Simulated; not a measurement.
# YMg2PtC6N6: from a guess to a relaxed structure, part 2 of 2

Where does this trial cell of YMg2PtC6N6 go when cell and atoms are let free?

DFT PBE, scalar-relativistic, plane waves, PAW. The steps go on from the part before.

## Step 5: Spin check on a coarse mesh

File input.yaml:

```yaml
crystal:
  lattice:
    - [0.0, 5.7744432989, 5.7744432989]
    - [5.7744432989, 0.0, 5.7744432989]
    - [5.7744432989, 5.7744432989, 0.0]
  atoms:
    - { symbol: "Y", position: [0.0, 0.0, 0.0] }
    - { symbol: Mg, position: [0.25, 0.25, 0.25] }
    - { symbol: Mg, position: [0.75, 0.75, 0.75] }
    - { symbol: Pt, position: [0.5, 0.5, 0.5], spin: 1.0 }
    - { symbol: C, position: [0.7813519604, 0.2186480396, 0.2186480396] }
    - { symbol: C, position: [0.2186480396, 0.7813519604, 0.2186480396] }
    - { symbol: C, position: [0.2186480396, 0.2186480396, 0.7813519604] }
    - { symbol: C, position: [0.2186480396, 0.7813519604, 0.7813519604] }
    - { symbol: C, position: [0.7813519604, 0.2186480396, 0.7813519604] }
    - { symbol: C, position: [0.7813519604, 0.7813519604, 0.2186480396] }
    - { symbol: "N", position: [0.6802190397, 0.3197809603, 0.3197809603] }
    - { symbol: "N", position: [0.3197809603, 0.6802190397, 0.3197809603] }
    - { symbol: "N", position: [0.3197809603, 0.3197809603, 0.6802190397] }
    - { symbol: "N", position: [0.3197809603, 0.6802190397, 0.6802190397] }
    - { symbol: "N", position: [0.6802190397, 0.3197809603, 0.6802190397] }
    - { symbol: "N", position: [0.6802190397, 0.6802190397, 0.3197809603] }
basis:
  ecutwfc: 420
kpoints:
  mp_grid: { grid: [4, 4, 4] }
hamiltonian:
  xc: pbe
scf:
  occupations: { method: gaussian, width: 0.1 }
  lower_state_search: "off"
output:
  forces: true
  stress: true
  eigenvalues: true
  populations: true
magnetization:
  spin_polarized: true
```

Launch:

```
$ dft run input.yaml --threads 1 --pin off --max-ram 2560MiB --backend cpu --events-out ev --progress --plain --runs-dir out
```

Standard output (excerpt; [...] marks lines left out):

```text
[...]
SCF converged after 16 iterations
Magnetization: 1.0072 μB (52.0036 up, 50.9964 down)
Absolute magnetization: 1.1708 μB (∫|ρ↑−ρ↓|, with the PAW one-centre terms)
Spin contamination: 0.0037 ħ² per cell (⟨S²⟩ above its minimum at these occupations)
[...]
Free energy (F): -24020.360966 eV
[...]
E sigma→0 (E₀):  -24020.333962 eV
Entropy (-TS):   -0.054006 eV (-3.375 meV/atom)
Fermi energy:    2.355179 eV
[...]
--- Forces (eV/Å), atoms counted from 1 ---
  atom   1  Y     -0.00000000     0.00000000    -0.00000000
  atom   2  Mg    -0.00000000    -0.00000000    -0.00000000
  atom   3  Mg     0.00000000     0.00000000     0.00000000
  atom   4  Pt     0.00000000     0.00000000     0.00000000
  atom   5  C      0.02130673     0.00000000     0.00000000
  atom   6  C     -0.00000000     0.02130673    -0.00000000
  atom   7  C     -0.00000000    -0.00000000     0.02130673
  atom   8  C     -0.02130673    -0.00000000    -0.00000000
[...]
--- Stress (GPa, compression-positive) ---
        0.014509      -0.000000       0.000000
        0.000000       0.014509       0.000000
       -0.000000       0.000000       0.014509
  P = ⅓ Tr σ = 0.0145 GPa (0.145 kbar)
--- Band table (eV; the first three rows and the last of 16) ---
[...]
--- Löwdin populations: 16 sites ---
  site symbol       q [e]    m [muB]
     0      Y      9.9422     0.0219
     1     Mg      9.8343    -0.0060
     2     Mg      9.8343    -0.0060
     3     Pt     16.7410     0.5448
     4      C      4.1158    -0.0120
     5      C      4.1158    -0.0120
     6      C      4.1158    -0.0120
     7      C      4.1158    -0.0120
     8      C      4.1158    -0.0120
     9      C      4.1158    -0.0120
    10      N      5.2054     0.0812
    11      N      5.2054     0.0812
    12      N      5.2054     0.0812
    13      N      5.2054     0.0812
    14      N      5.2054     0.0812
    15      N      5.2054     0.0812
  spilling = 0.007001 (of n_electrons = 103.000000)
```

It took 84 s on 1 thread of Intel Xeon at 2.50GHz (Skylake/Cascade Lake), shared host; peak memory 0.98 GiB.

Per atom:

```csv
atom,moment in the atom's sphere (μB),Löwdin electrons
Y1,0.01,9.94
Mg2,0.00,9.83
Mg3,0.00,9.83
Pt4,0.55,16.74
C5,0.00,4.12
C6,0.00,4.12
C7,0.00,4.12
C8,0.00,4.12
C9,0.00,4.12
C10,0.00,4.12
N11,0.03,5.21
N12,0.03,5.21
N13,0.03,5.21
N14,0.03,5.21
N15,0.03,5.21
N16,0.03,5.21
```

The Löwdin counts miss 0.72 of the 103 electrons, which the atomic orbitals do not span, so they are no charges.

The same cell is solved with trial moments on Pt. The largest site moment that stays is 0.55 μB and the cell's total 1.01 μB. The workflow keeps spin only above 0.25 μB on a site, so spin is kept from here on.

## Step 6: Relaxation on the finer mesh

The end of the coarse run is made exact in the group found at a tolerance of 0.06 Å and reduced to its primitive cell.

input.yaml, as its differences from that of step 5:

```diff
@@ -9,3 +9,3 @@
     - { symbol: Mg, position: [0.75, 0.75, 0.75] }
-    - { symbol: Pt, position: [0.5, 0.5, 0.5], spin: 1.0 }
+    - { symbol: Pt, position: [0.5, 0.5, 0.5], spin: 0.61 }
     - { symbol: C, position: [0.7813519604, 0.2186480396, 0.2186480396] }
@@ -25,3 +25,3 @@
 kpoints:
-  mp_grid: { grid: [4, 4, 4] }
+  mp_grid: { grid: [6, 6, 6] }
 hamiltonian:
@@ -30,3 +30,2 @@
   occupations: { method: gaussian, width: 0.1 }
-  lower_state_search: "off"
 output:
@@ -38 +37,6 @@
   spin_polarized: true
+relax:
+  adjacent_minimum: "off"
+  f_tol: 0.01
+  max_steps: 80
+  cell: { stress_tol: 0.05 }
```

Launch:

```
$ dft run input.yaml --threads 1 --pin off --max-ram 2560MiB --backend cpu --events-out ev --progress --plain --runs-dir out
```

Standard output (excerpt; [...] marks lines left out):

```text
Warning: RAYON_NUM_THREADS=1 ignored (pool sized by the plan → 1); use --threads N
[...]
[... 7 set-up lines as earlier in the session ...]
[...]
Crystal: 16 atoms, lattice volume = 385.088 Å³
Basis set: ecut = 420 eV, 7631 PW (Γ), exchange–correlation on 120×120×120 points (8 copies of the dense FFT grid, shifted against one another)
Bands: 68, of which v1, the nominal top of the filled ones, is band 52 counted from 1 (51 counted from 0)
[...]
    - { symbol: N, position: [0.31966177298915055, 0.31966177298915055, 0.6803382270108493] }
    - { symbol: N, position: [0.31966177298915055, 0.6803382270108493, 0.6803382270108493] }
    - { symbol: N, position: [0.6803382270108493, 0.31966177298915055, 0.6803382270108493] }
    - { symbol: N, position: [0.6803382270108493, 0.6803382270108493, 0.31966177298915055] }
--- Löwdin populations: 16 sites ---
  site symbol       q [e]    m [muB]
     0      Y      9.9425     0.0219
     1     Mg      9.8337    -0.0059
     2     Mg      9.8337    -0.0059
     3     Pt     16.7424     0.5475
     4      C      4.1158    -0.0121
     5      C      4.1158    -0.0121
     6      C      4.1158    -0.0121
     7      C      4.1158    -0.0121
     8      C      4.1158    -0.0121
     9      C      4.1158    -0.0121
    10      N      5.2053     0.0814
    11      N      5.2053     0.0814
    12      N      5.2053     0.0814
    13      N      5.2053     0.0814
    14      N      5.2053     0.0814
    15      N      5.2053     0.0814
  spilling = 0.007003 (of n_electrons = 103.000000)
```

Wall time 6.2 min (1 thread of Intel Xeon at 2.50GHz (Skylake/Cascade Lake), shared host); peak memory 1.2 GiB.

The steps of the relaxation:

```
step  energy from step 1 (eV/cell)  largest force component (eV/Å)  pressure (GPa)  volume (Å³)
   1                        0.0000                          0.0457            0.01       385.09
   2                        0.0000                          0.0079            0.02       385.16
   3                       -0.0001                          0.0078            0.02       385.16
```

Step 1 is the start. Step 3 repeats the geometry before it on a plane-wave basis chosen anew for that cell, so its energy need not be comparable with the rows above.

|  | before | after | change |
| --- | --- | --- | --- |
| a (Å) | 8.166 | 8.167 | 0.0 % |
| b (Å) | 8.166 | 8.167 | 0.0 % |
| c (Å) | 8.166 | 8.167 | 0.0 % |
| volume (Å³/atom) | 24.07 | 24.07 | 0.0 % |
| shortest distance (Å) | 1.168 | 1.168 | 0.0 % |
| space group (0.01 Å) | Fm-3m | Fm-3m | same |

The run keeps the 48 symmetry operations of the start, so it could not have lowered the symmetry.

Site by site:

| atom | moment in the atom's sphere (μB) | Löwdin electrons |
| --- | --- | --- |
| Y1 | 0.01 | 9.94 |
| Mg2 | 0.00 | 9.83 |
| Mg3 | 0.00 | 9.83 |
| Pt4 | 0.56 | 16.74 |
| C5 | 0.00 | 4.12 |
| C6 | 0.00 | 4.12 |
| C7 | 0.00 | 4.12 |
| C8 | 0.00 | 4.12 |
| C9 | 0.00 | 4.12 |
| C10 | 0.00 | 4.12 |
| N11 | 0.03 | 5.21 |
| N12 | 0.03 | 5.21 |
| N13 | 0.03 | 5.21 |
| N14 | 0.03 | 5.21 |
| N15 | 0.03 | 5.21 |
| N16 | 0.03 | 5.21 |

The Löwdin counts miss 0.72 of the 103 electrons, which the atomic orbitals do not span, so they are no charges.

## Step 7: What came out

The summary covers parts 1 to 2. Changes of volume or cell count from the first structure of part 1.

| quantity | value |
| --- | --- |
| symmetry at the end (tolerance 0.05 Å) | space group Fm-3m (No. 225) |
| conventional cell | a = 11.550 Å, b = 11.550 Å, c = 11.550 Å, α = 90.00°, β = 90.00°, γ = 90.00° |
| volume | 24.07 Å³/atom |
| energy over the elements (uncorrected; H, N, O, F and Cl as molecules) | +0.54 eV/atom |
| gap on the mesh | none (metal) |
| total moment | 1.01 μB/cell |

In words: The space group Fm-3m (No. 225) is kept, and the volume per atom grows by 30.6 % from the first guess. With a positive formation energy it can't be a ground state. No finished test with a distortion of lower symmetry is shown, so the end may be a saddle point. Spin-orbit coupling is left out for Pt. Other magnetic orders were not searched.
